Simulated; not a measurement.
# C₂H₆Ge: reading failed and doubtful runs

Aim: try 3 inputs for C₂H₆Ge as typed, read how each ends, and find what has to change.

Program: an electronic-structure code, Gaussian basis. Level of theory: the settings change from run to run. These are calculated values, not measurements.

## 1. The relaxed structure

The geometry comes from an earlier relaxation with PBE0-D4 in a triple-zeta def2 set; it is a stationary point, not always the lowest conformer.

9 atoms, charge 0, spin multiplicity 1.

Atoms are counted from 1 here; the program's logs count them from 0.

Bond lengths: C1–C2 1.522 Å, C1–H4 1.095 Å, C1–H5 1.093 Å, C1–H6 1.092 Å, C2–Ge3 1.993 Å, C2–H7 1.094 Å, C2–H8 1.104 Å, Ge3–H9 1.602 Å. Angles: C2–C1–H4 111.9°, C2–C1–H5 111.5°, C2–C1–H6 111.1°, H4–C1–H5 107.0°, H4–C1–H6 108.0°, H5–C1–H6 107.2°, C1–C2–Ge3 118.6°, C1–C2–H7 111.7°, C1–C2–H8 110.1°, Ge3–C2–H7 109.0°, Ge3–C2–H8 101.1°, H7–C2–H8 105.1°, C2–Ge3–H9 93.5°.

Coordinates:

```xyz
9
charge 0, multiplicity 1
C    -0.5756    0.5373   -0.5368
C     0.3565   -0.6187   -0.2051
Ge    1.5529   -0.4565    1.3806
H    -1.2265    0.3069   -1.3863
H    -0.0167    1.4399   -0.7984
H    -1.2102    0.7868    0.3163
H     0.9540   -0.9173   -1.0719
H    -0.2307   -1.5151    0.0619
H     0.4849    0.3904    2.2226
```

## 2. Input 1

in.yaml reads:

```yaml
crystal:
  periodic: [false, false, false]
  atoms:
    - {symbol: C, position_ang: [-0.853439, 0.367687, -0.783569]}
    - {symbol: C, position_ang: [0.561294, -0.451778, -0.306778]}
    - {symbol: Ge, position_ang: [1.657304, -0.323220, 1.152103]}
    - {symbol: H, position_ang: [-1.244156, 0.537999, -1.539387]}
    - {symbol: H, position_ang: [0.007112, 1.302139, -0.880280]}
    - {symbol: H, position_ang: [-0.935425, 0.551794, 0.167539]}
    - {symbol: H, position_ang: [0.856098, -0.831919, -1.156699]}
    - {symbol: H, position_ang: [-0.231656, -1.492213, 0.011500]}
    - {symbol: H, position_ang: [0.199822, 0.439832, 2.144003]}
basis:
  gaussian: {orbitals: cc-pVDZ}
hamiltonian: {xc: {name: HSE06}, pseudopotentials: {relativity: none}}
correlation: {method: rpa}
outputs: {forces: true}
```

Command:

```sh
> dft run in.yaml --threads 4 --pin off --events-out ev --progress --plain --max-ram 10444MiB
```

Log:

```text
Error: YAML parse error: error: line 17 column 1: unknown field `outputs`, expected one of crystal, accuracy, basis, kpoints, hamiltonian, magnetization, projection, total_charge, correlation, batch, efield, external_charges, scf, relax, neb, saddle, md, ramp, phonons, dielectric, real_time, elastic, magnetic_configurations, gw, evaluate, workflow, output, checkpoint, execution
  --> <input>:17:1
   |
15 | hamiltonian: {xc: {name: HSE06}, pseudopotentials: {relativity: n…
16 | correlation: {method: rpa}
17 | outputs: {forces: true}
   | ^ unknown field `outputs`, expected one of crystal, accuracy, basis, kpoints, hamiltonian, magnetization, projection, total_charge, correlation, batch, efield, external_charges, scf, relax, neb, saddle, md, ramp, phonons, dielectric, real_time, elastic, magnetic_configurations, gw, evaluate, workflow, output, checkpoint, execution
```

Run time: 0.05 s. Hardware: 4 threads of AMD EPYC 9R45, shared host.

**Diagnosis.** Refused before any calculation. The input holds a key that doesn't belong there. Its coordinates are also moved off the relaxed structure. Cure: remove the key, or spell it as the input reference has it.

## 3. Input 2

in.yaml reads:

```yaml
crystal:
  periodic: [false, false, false]
  atoms:
    - {symbol: C, position_ang: [-0.575593, 0.537299, -0.536793]}
    - {symbol: C, position_ang: [0.356541, -0.618659, -0.205112]}
    - {symbol: Ge, position_ang: [1.552870, -0.456457, 1.380592]}
    - {symbol: H, position_ang: [-1.226547, 0.306864, -1.386269]}
    - {symbol: H, position_ang: [-0.016741, 1.439879, -0.798408]}
    - {symbol: H, position_ang: [-1.210177, 0.786818, 0.316344]}
    - {symbol: H, position_ang: [0.953955, -0.917314, -1.071947]}
    - {symbol: H, position_ang: [-0.230692, -1.515131, 0.061936]}
    - {symbol: H, position_ang: [0.484884, 0.390399, 2.222557]}
basis:
  gaussian: {orbitals: def2-TZVPPP}
hamiltonian: {xc: {name: revPBE}}
output: {forces: true}
```

The command is unchanged.

Log:

```text
Error: <dir> can't be read: No such file or directory (os error 2)
```

Wall time 0.05 s (4 threads of AMD EPYC 9R45, shared host).

Diagnosis: Nothing was computed: the input was turned down at the start. Its message: «<dir> can't be read: No such file or directory (os error 2)» The program finds no basis under the name given. What to do: name a listed orbital basis.

## 4. Input 3

in.yaml reads:

```yaml
crystal:
  periodic: [false, false, false]
  atoms:
    - {symbol: C, position_ang: [-0.902698, 0.630444, -0.453990]}
    - {symbol: C, position_ang: [0.442072, -0.476910, -0.382355]}
    - {symbol: Ge, position_ang: [1.492355, -0.498247, 1.648452]}
    - {symbol: H, position_ang: [-1.242974, 0.235705, -1.358114]}
    - {symbol: H, position_ang: [0.051281, 1.722597, -0.633454]}
    - {symbol: H, position_ang: [-1.086702, 1.025027, 0.166153]}
    - {symbol: H, position_ang: [0.806708, -1.042291, -1.067565]}
    - {symbol: H, position_ang: [-0.222158, -1.681506, -0.034498]}
    - {symbol: H, position_ang: [0.416759, 0.164183, 2.203858]}
basis:
  gaussian: {orbitals: def2-TZVPPP}
magnetization: {spin_polarized: true, initial_magnetization: 2}
hamiltonian: {xc: {name: SPW92}}
output: {forces: true}
```

Launched as before.

Log:

```text
Error: <dir> can't be read: No such file or directory (os error 2)
```

It took 0.05 s on 4 threads of AMD EPYC 9R45, shared host.

What is wrong: The run ended at the input check. The line that matters: «<dir> can't be read: No such file or directory (os error 2)» The program finds no basis under the name given. The cure: name a listed orbital basis. The input also asks for charge 0 and multiplicity 3, not those of the species named; set them back first. Its coordinates are also moved off the relaxed structure.

## 5. How the tries ended

| input | level | ended | cause | time |
| --- | --- | --- | --- | --- |
| 1 | RPA/cc-pVDZ | refused | the input holds a key that doesn't belong there | 0.05 s |
| 2 | revPBE/def2-TZVPPP | refused | the program finds no basis under the name given | 0.05 s |
| 3 | SPW92/def2-TZVPPP | refused | the program finds no basis under the name given | 0.05 s |

In words: 3 refused. A refusal costs next to no computing time.
